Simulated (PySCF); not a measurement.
# [AcH2]+: relaxation and vibrations of the singlet

Aim: relax [AcH2]+ as a singlet from a linear start, check by its vibrations whether the end is a minimum, and collect its spectrum and constants.

Computed with PySCF 2.14.0. Level: PBE0, basis Ac Stuttgart RSC 1997 with ECP60, H def2-TZVP, scalar-relativistic core potentials, no spin–orbit coupling, density fitting.

**1. The starting structure**

3 atoms, charge 1, spin multiplicity 1.

Bond lengths: Ac1–H2 2.136 Å, Ac1–H3 2.136 Å. Angles: H2–Ac1–H3 180.0°.

```xyz
3
charge 1 multiplicity 1
Ac    0.0000    0.0000    0.0000
H     0.0000    0.0000    2.1364
H     0.0000    0.0000   -2.1364
```

**2. Relaxation: linear start, singlet**

The steps below are one call of a driver around PySCF. For each, scf.py gives the equivalent set-up of the SCF; relaxations use the driver's own optimiser. Before each start the driver seeks the lowest SCF state from one or more starting densities and follows internal instabilities, so scf.py alone need not reach the same state.

The program finds D∞h symmetry in the start, which this walk keeps. Threshold on the gradient: 0.0003 Eh/bohr, with a further test on the energy change.

Input file scf.py:

```python
from pyscf import gto, scf, dft
mol = gto.M(atom='''
Ac     0.000000     0.000000     0.000000
H      0.000000     0.000000     2.136400
H      0.000000     0.000000    -2.136400''',
    basis={'Ac': 'Stuttgart RSC 1997', 'H': 'def2-TZVP'},
    ecp={'Ac': 'Stuttgart RSC 1997'},
    charge=1, spin=0)
mf = dft.RKS(mol, xc='PBE0')
mf.grids.atom_grid = (50, 194)
aux = {'Ac': 'AutoAux', 'H': 'def2-universal-JKFIT'}  # AutoAux: made from the orbital basis
mf = mf.density_fit(auxbasis=aux)
mf.kernel()
```

Steps of the walk:

```tsv
step	energy (Eh)	change (kJ/mol)	largest symmetric gradient (Eh/bohr)
0	-376.449864	0.00	0.01128
1	-376.450721	-2.25	0.00693
2	-376.451276	-3.71	0.00063
3	-376.451281	-3.72	0.00004
```

The walk ran for 16 s (4 threads, shared host).

End point (D∞h, 3 steps, 3.7 kJ/mol gained): Ac–H 2.205 Å (×2); H–Ac–H 180.0°.

**3. Vibrations and properties at this point**

On the finer grid the gradient is checked again; gradients at displacements of ±0.01 bohr then give force constants and infrared intensities.

scf.py: that of step 2 with these lines changed.

```diff
@@ -4,2 +4,2 @@
-H      0.000000     0.000000     2.136400
-H      0.000000     0.000000    -2.136400''',
+H     -0.000000     0.000000     2.204537
+H      0.000000     0.000000    -2.204537''',
@@ -10 +10 @@
-mf.grids.atom_grid = (50, 194)
+mf.grids.atom_grid = (75, 302)
```

This SCF starts from the last density.

Log of the central SCF (cycles and frontier levels):

```text
init E= -376.452055858528
  HOMO = -0.374519695518783  LUMO = -0.286743170669249  gap/eV = 2.38852
cycle= 1 E= -376.452055858529  delta_E= -6.25e-13  |g|= 1.29e-06  |ddm|= 1.64e-05
  HOMO = -0.374519696130063  LUMO = -0.286743373405013  gap/eV = 2.38852
Extra cycle  E= -376.452055858529  delta_E= -1.14e-13  |g|= 9.62e-07  |ddm|= 1.32e-05
converged SCF energy = -376.452055858529
```

The whole step took 25 s.

Geometry: D∞h; Ac–H 2.205 Å (×2); H–Ac–H 180.0°.

Modes, for the most abundant isotopes:

```
symmetry  ω (cm⁻¹)  IR (km/mol)
      πu      882i         2076
     σu+      1187         1558
     σg+      1443          0.0
```

With 2 modes imaginary (up to 882i cm⁻¹) this point is a saddle.

Properties at this point:

- Dipole moment about the centre of mass: 0.00 D
- Highest occupied level: -10.19 eV
- Lowest empty level: -7.80 eV
- Rotational constants: 1.721 cm⁻¹
- Zero-point energy (real modes): 15.7 kJ/mol
- Principal polarisabilities: 34.9, 34.9, 65.3 bohr³
- Principal traceless quadrupole moments about the centre of mass: -29.40, 14.70, 14.70 D Å

Charges (e) and bond orders:

| atom | Mulliken | Löwdin | polar tensor | Mayer order to Ac1 |
| --- | --- | --- | --- | --- |
| Ac1 | 1.28 | 1.46 | 2.56 | – |
| H2,3 | -0.14 | -0.23 | -0.78 | 0.97 |

Mulliken populations on Ac1 (outside its core potential): s 4.39, p 12.44, d 10.58, f 0.32.

**4. Leaving the saddle point**

The atoms are moved a little along the softest imaginary mode and relaxed again.

The program finds C2v symmetry in the start, which this walk keeps. The walk stops when the largest gradient is under 0.0003 Eh/bohr and the energy has settled too.

scf.py: that of step 3 with these lines changed.

```diff
@@ -3,3 +3,3 @@
-Ac     0.000000     0.000000     0.000000
-H     -0.000000     0.000000     2.204537
-H      0.000000     0.000000    -2.204537''',
+Ac    -0.000000     0.001065     0.000000
+H     -0.000000    -0.120000     2.204537
+H      0.000000    -0.120000    -2.204537''',
@@ -10 +10 @@
-mf.grids.atom_grid = (75, 302)
+mf.grids.atom_grid = (50, 194)
```

Steps of the walk:

```tsv
step	energy (Eh)	change (kJ/mol)	largest symmetric gradient (Eh/bohr)
0	-376.452770	0.00	0.01244
1	-376.457178	-11.57	0.02105
2	-376.466769	-36.76	0.02220
3	-376.476493	-62.29	0.01764
4	-376.486996	-89.86	0.02263
5	-376.492153	-103.40	0.01828
6	-376.498894	-121.10	0.00792
7	-376.499970	-123.92	0.00148
8	-376.500073	-124.20	0.00016
9	-376.500075	-124.20	0.00001
```

The walk took 37 s.

After 9 steps and 124.2 kJ/mol it ends at C2v: Ac–H 2.091 Å (×2); H–Ac–H 102.9°.

**5. Is it a minimum? Harmonic modes**

The same treatment as at the point before.

scf.py: that of step 4 with these lines changed.

```diff
@@ -3,3 +3,3 @@
-Ac    -0.000000     0.001065     0.000000
-H     -0.000000    -0.120000     2.204537
-H      0.000000    -0.120000    -2.204537''',
+Ac    -0.000000     0.011466     0.000000
+H      0.000000    -1.291458     1.635139
+H      0.000000    -1.291458    -1.635139''',
@@ -10 +10 @@
-mf.grids.atom_grid = (50, 194)
+mf.grids.atom_grid = (75, 302)
```

Log of the central SCF (cycles and frontier levels):

```text
init E= -376.500843338374
  HOMO = -0.434936242309867  LUMO = -0.262329001248347  gap/eV = 4.69688
cycle= 1 E= -376.500843338375  delta_E= -1.02e-12  |g|= 5.7e-06  |ddm|= 2.08e-05
  HOMO = -0.434935383787539  LUMO = -0.262329239155823  gap/eV = 4.69685
Extra cycle  E= -376.500843338376  delta_E= -9.66e-13  |g|= 5.87e-06  |ddm|= 2.09e-05
converged SCF energy = -376.500843338376
```

The whole step took 31 s.

Geometry: C2v; Ac–H 2.091 Å (×2); H–Ac–H 102.9°.

Harmonic modes (main isotopes):

| symmetry | ω (cm⁻¹) | IR (km/mol) | type |
| --- | --- | --- | --- |
| a1 | 455 | 77.0 | bend |
| b2 | 1518 | 484 | stretch |
| a1 | 1554 | 230 | stretch |

No imaginary mode, so this is a minimum.

Constants and moments:

- Dipole moment about the centre of mass: 4.87 D
- Highest occupied level: -11.84 eV
- Lowest empty level: -7.14 eV
- Rotational constants: 4.97, 3.128, 1.92 cm⁻¹
- Zero-point energy: 21.1 kJ/mol
- Principal polarisabilities: 28.0, 50.8, 62.8 bohr³
- Principal traceless quadrupole moments about the centre of mass: -9.54, -1.81, 11.35 D Å
- Entropy at 298.15 K and 1 bar: 243.8 J/(mol K)
- Heat capacity Cp at 298.15 K: 39.5 J/(mol K)
- Enthalpy at 298.15 K above 0 K: 10.62 kJ/mol
- Rotational symmetry number: 2

Populations by atom (charges in e):

| atom | Mulliken | Löwdin | polar tensor | Mayer order to Ac1 |
| --- | --- | --- | --- | --- |
| Ac1 | 1.17 | 1.31 | 1.86 | – |
| H2,3 | -0.09 | -0.16 | -0.43 | 0.99 |

Outer orbital energies (eV). occupied: -90.94, -90.90, -48.87, -27.56, -27.31, -27.21, -12.10, -11.84; empty: -7.14, -6.50, -6.37, -6.32.

Mulliken populations on Ac1 (outside its core potential): s 4.60, p 12.06, d 11.04, f 0.14.

**6. Stability of the closed shell**

At the lowest minimum the closed shell is tested against spin polarisation, on the (50, 194) grid. It is stable.

**7. All stationary points**

| spin | group | bonds | imaginary modes (cm⁻¹) | ΔE (kJ/mol) | with zero-point energy |
| --- | --- | --- | --- | --- | --- |
| singlet | C2v | Ac–H 2.091 Å (×2) | none | 0.0 | 0.0 |
| singlet | D∞h | Ac–H 2.205 Å (×2) | 882i, 882i | 128.1 | – |

**8. Outcome**

```
                            quantity                             value
                             minimum                      singlet, C2v
                            geometry  Ac–H 2.091 Å (×2); H–Ac–H 102.9°
                  wavenumbers (cm⁻¹)    455 (a1), 1518 (b2), 1554 (a1)
      dipole moment (centre of mass)                            4.87 D
highest occupied, lowest empty level                  -11.84, -7.14 eV
          polar-tensor charge of Ac1                           +1.86 e
                   zero-point energy                       21.1 kJ/mol
                 entropy at 298.15 K                   243.8 J/(mol K)
```

**Reading.** The linear start (D∞h) ends in a minimum of C2v symmetry, after a stop at a second-order saddle point 128.1 kJ/mol higher, from which it was pushed off along an imaginary mode. In the infrared the band at 1518 cm⁻¹ (b2, stretch) leads. Other starts or spin states, not run here, may lie lower. Spin–orbit coupling, left out here, can matter for elements this heavy.

The search up to here ran for 2.1 min (4 threads, shared host).
